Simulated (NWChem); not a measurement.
# C₃H₅F; SMILES FC1CC1

Results from NWChem. Coordinates come from a PBE-D3(BJ)/def2-SVP optimisation. Level: PBE/def2-SVP with SMD (1 M gas to 1 M solution), gas-phase geometry.

Task: Among these, which solvent gives the highest value of “cavity-dispersion-structure term (kcal/mol)”?
A) water
B) dimethyl sulfoxide
C) acetonitrile
D) 1-propanol

Result: A, water. Values: acetonitrile -0.8; 1-propanol -0.6; dimethyl sulfoxide 0.3; water 2.5
